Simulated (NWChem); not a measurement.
**Al2H2OF2 (SMILES [F][Al]([F])[O][AlH2]) at 3 levels**

Wanted: a comparison of 3 runs (HF/STO-3G, HF/3-21G, B3LYP/6-31G*) of Al2H2OF2. 

The results are computed with NWChem 7.3.0.

## 1. The system as given

Al2H2OF2 has 7 atoms, charge 0, and is taken as a singlet. As SMILES, `[F][Al]([F])[O][AlH2]`. The shape comes from GFN2-xTB, which is rough for such elements, and wasn't checked as a minimum.

Bond lengths: F1–Al2 1.638 Å, Al2–F3 1.638 Å, Al2–O4 1.675 Å, O4–Al5 1.679 Å, Al5–H6 1.531 Å, Al5–H7 1.531 Å. Angles: F1–Al2–F3 119.8°, F1–Al2–O4 120.1°, F3–Al2–O4 120.1°, Al2–O4–Al5 179.9°, O4–Al5–H6 117.5°, O4–Al5–H7 117.5°, H6–Al5–H7 125.0°.

## 2. Energy and forces at HF/STO-3G (run 1)

job.nw reads:

```
echo
start job
title "Al2F2H2O"
memory stack 880 mb heap 220 mb global 1100 mb

geometry units angstroms noautosym nocenter noautoz
  F     1.305350   -1.816990    1.756280
  Al    0.604190   -1.497100    0.311130
  F     0.501420   -2.673830   -0.823240
  O    -0.010980    0.028170   -0.004620
  Al   -0.627000    1.557110   -0.323470
  H    -0.528020    2.605530    0.787340
  H    -1.244950    1.797110   -1.703430
end

basis spherical bse
  * library STO-3G
end

scf
  singlet
  rhf
  thresh 1e-08
  maxiter 80
end

task scf gradient
```

On the command line:

```console
$ nwchem job.nw > job.out
```

Log:

```text
[...]
  functions       =    35
[...]
  wavefunction    = RHF
[...]
         Total SCF energy =   -749.269973579066
      One-electron energy =  -1567.407072417117
      Two-electron energy =    561.328788626693
 Nuclear repulsion energy =    256.808310211358
        Time for solution =      1.2s
[...]
                         RHF ENERGY GRADIENTS
    atom               coordinates                        gradient
                 x          y          z           x          y          z
   1 F       2.466754  -3.433613   3.318888    0.010806  -0.003369   0.023657
   2 Al      1.141754  -2.829109   0.587950    0.013471  -0.032785   0.006706
   3 F       0.947546  -5.052806  -1.555698   -0.002551  -0.017533  -0.019224
   4 O      -0.020749   0.053234  -0.008731   -0.003490   0.008433  -0.001724
   5 Al     -1.184858   2.942511  -0.611270   -0.010675   0.026555  -0.005405
   6 H      -0.997813   4.923738   1.487857    0.002745   0.016669   0.020590
   7 H      -2.352614   3.396045  -3.219016   -0.010305   0.002030  -0.024600
[...]
```

Run time: 2.1 s. Hardware: 1 thread of AMD EPYC 9R45 (Zen 5), shared host; peak memory 0.1 GiB.

## 3. Energy and forces at HF/3-21G (run 2)

geom.xyz reads:

```xyz
7
Al2F2H2O
F      1.305350    -1.816990     1.756280
Al     0.604190    -1.497100     0.311130
F      0.501420    -2.673830    -0.823240
O     -0.010980     0.028170    -0.004620
Al    -0.627000     1.557110    -0.323470
H     -0.528020     2.605530     0.787340
H     -1.244950     1.797110    -1.703430
```

run.py reads:

```python
from ase.io import read
from ase.calculators.nwchem import NWChem

molecule = read('geom.xyz')

calc = NWChem(
    label='geom',
    theory='scf',
    memory='2200 mb',
    basis='3-21G',
    basispar='spherical bse',
    scf={'nopen': '0', 'rhf': None, 'thresh': '1e-08', 'maxiter': '80'},
)
molecule.calc = calc

forces = molecule.get_forces()
print(f"energy = {molecule.get_potential_energy():.6f} eV")
print("forces (eV/A):")
for s, f in zip(molecule.symbols, forces):
    print(f"{s:2s} {f[0]:10.5f} {f[1]:10.5f} {f[2]:10.5f}")
print("dipole (e A):", molecule.get_dipole_moment().round(4))
```

On the command line:

```console
$ export ASE_NWCHEM_COMMAND="nwchem PREFIX.nwi > PREFIX.nwo"
$ python run.py
```

Log:

```text
energy = -20541.142404 eV
forces (eV/A):
F     0.02936   -0.24585   -0.12732
Al   -0.51725    1.25624   -0.25444
F     0.13200   -0.14126    0.20199
O     0.40546   -0.99065    0.20440
Al    0.37332   -0.93264    0.19098
H     0.02041    0.79046    0.70140
H    -0.44336    0.26369   -0.91701
dipole (e A): [-0.1307  0.3326 -0.0697]
```

The calculator wrote geom.nwi:

```
title "geom"

permanent_dir geom

scratch_dir geom

start geom

geometry units angstrom nocenter noautosym noautoz
  F  1.3053500000000000e+00 -1.8169900000000001e+00 1.7562800000000001e+00
  Al 6.0419000000000000e-01 -1.4971000000000001e+00 3.1113000000000002e-01
  F  5.0141999999999998e-01 -2.6738300000000002e+00 -8.2323999999999997e-01
  O  -1.0980000000000000e-02 2.8170000000000001e-02 -4.6200000000000000e-03
  Al -6.2700000000000000e-01 1.5571100000000000e+00 -3.2346999999999998e-01
  H  -5.2802000000000004e-01 2.6055299999999999e+00 7.8734000000000004e-01
  H  -1.2449500000000000e+00 1.7971100000000000e+00 -1.7034300000000000e+00
end

memory 2200 mb

basis spherical bse noprint
   * library 3-21G
end

scf
  nopen 0
  rhf
  thresh 1e-08
  maxiter 80
end

task scf gradient
```

geom.nwo:

```text
Northwest Computational Chemistry Package (NWChem) 7.3.0
             --------------------------------------------------------

           Job information
           ---------------

    nwchem branch   = 7.3.0
    use scalapack   = T
    input           = geom.nwi
    prefix          = geom.
    data base       = geom/geom.db
    status          = startup
    nproc           =        1

           Memory information
           ------------------

[... 5 lines left out ...]
    hardfail = no
[... 126 lines left out ...]
 Total energy =    -754.565384
[... 8 lines left out ...]
         Quadratically convergent ROHF
[... 14 lines left out ...]
       Final RHF  results
[... 4 lines left out ...]
      Two-electron energy =    554.823506244077
[... 46 lines left out ...]
                       ROHF Final Molecular Orbital Analysis
[... 263 lines left out ...]
                 ----------------------------------------
                 |  Time  |  1-e(secs)   |  2-e(secs)   |
                 ----------------------------------------
                 |  CPU   |       0.00   |       0.34   |
                 ----------------------------------------
                 |  WALL  |       0.00   |       0.34   |
                 ----------------------------------------

 Task  times  cpu:        1.8s     wall:        1.8s
 Total times  cpu:        1.8s     wall:        1.8s
```

It took 2.8 s on 1 thread of AMD EPYC 9R45 (Zen 5), shared host; peak memory 0.1 GiB.

## 4. Energy and gradient at B3LYP/6-31G(d) (Cartesian functions) (run 3)

job.nw reads:

```
start job
title "Al2F2H2O"
memory 2200 mb

geometry units angstroms noautosym nocenter noautoz
 F        1.305350      -1.816990       1.756280
 Al       0.604190      -1.497100       0.311130
 F        0.501420      -2.673830      -0.823240
 O       -0.010980       0.028170      -0.004620
 Al      -0.627000       1.557110      -0.323470
 H       -0.528020       2.605530       0.787340
 H       -1.244950       1.797110      -1.703430
end

basis
 * library 6-31G*
end

dft
 xc b3lyp
 grid xfine
 convergence energy 1e-08
 iterations 100
 mulliken
 noprint "final vectors analysis"
end

task dft gradient
```

On the command line:

```console
$ nwchem job.nw > job.out
```

Log:

```text
[...]
          Wavefunction type:  closed shell.
          No. of atoms     :     7
          No. of electrons :    54
[...]
          Charge           :     0
          Spin multiplicity:     1
[...]
          AO basis - number of functions:    87
[...]
              XC Information
              --------------
                         B3LYP Method XC Potential
                     Hartree-Fock (Exact) Exchange  0.200
                        Slater Exchange Functional  0.800 local
                    Becke 1988 Exchange Functional  0.720 non-local
              Lee-Yang-Parr Correlation Functional  0.810
                  VWN I RPA Correlation Functional  0.190 local
[...]
 d= 0,ls=0.0,diis     1   -761.0720776080 -1.02D+03  2.27D-02  1.43D+00     2.3
[...]
 d= 0,ls=0.0,diis     8   -761.2177498512 -5.02D-09  2.27D-06  5.65D-08    14.7
         Total DFT energy =     -761.217749851241
      One electron energy =    -1571.224890474400
           Coulomb energy =      621.095304300626
    Exchange-Corr. energy =      -67.896473888825
 Nuclear repulsion energy =      256.808310211358
[...]
      Total Density - Mulliken Population Analysis
     ---------------------------------------------
    Atom       Charge   Shell Charges
 -----------   ------   -------------------------------------------------------
    1 F    9     9.43   1.99  0.94  3.31  0.97  2.16  0.06
    2 Al  13    11.82   2.00  1.99  5.97  0.67  0.85 -0.04  0.20  0.19
    3 F    9     9.43   1.99  0.94  3.31  0.97  2.16  0.06
    4 O    8     8.69   1.99  0.89  2.95  0.86  1.96  0.03
    5 Al  13    12.43   2.00  1.99  5.96  0.90  1.13  0.17  0.15  0.12
    6 H    1     1.10   0.50  0.59
    7 H    1     1.10   0.50  0.59
[...]
  wavefunction    = closed shell
[...]
```

Run time: 20 s. Hardware: 1 thread of AMD EPYC 9R45 (Zen 5), shared host; peak memory 0.14 GiB.

## 5. All runs side by side

| run | level | Cartesian functions | iteration cap | energy (Eh) | dipole moment (D) | HOMO energy (eV) | LUMO energy (eV) | wall time |
| --- | --- | --- | --- | --- | --- | --- | --- | --- |
| 1 | HF/STO-3G | no | 80 | -749.269974 | 0.97 | -7.42 | 9.29 | 2.1 s |
| 2 | HF/3-21G | no | 80 | -754.873066 | 1.75 | -11.47 | 1.58 | 2.8 s |
| 3 | B3LYP/6-31G* (Cartesian functions) | yes | 100 | -761.217750 | 1.39 | – | – | 20 s |

## 6. What came out

```
                       quantity          value
            run 3: total energy  -761.21775 Eh
           run 3: dipole moment         1.39 D
run 3: largest force on an atom     0.832 eV/Å
```

**Reading.** The dipole moment (its size) runs from 0.97 D (HF/STO-3G) to 1.75 D (HF/3-21G). In run 1 the basis is minimal, so the values are rough. All runs together took 25 s, the longest 20 s.
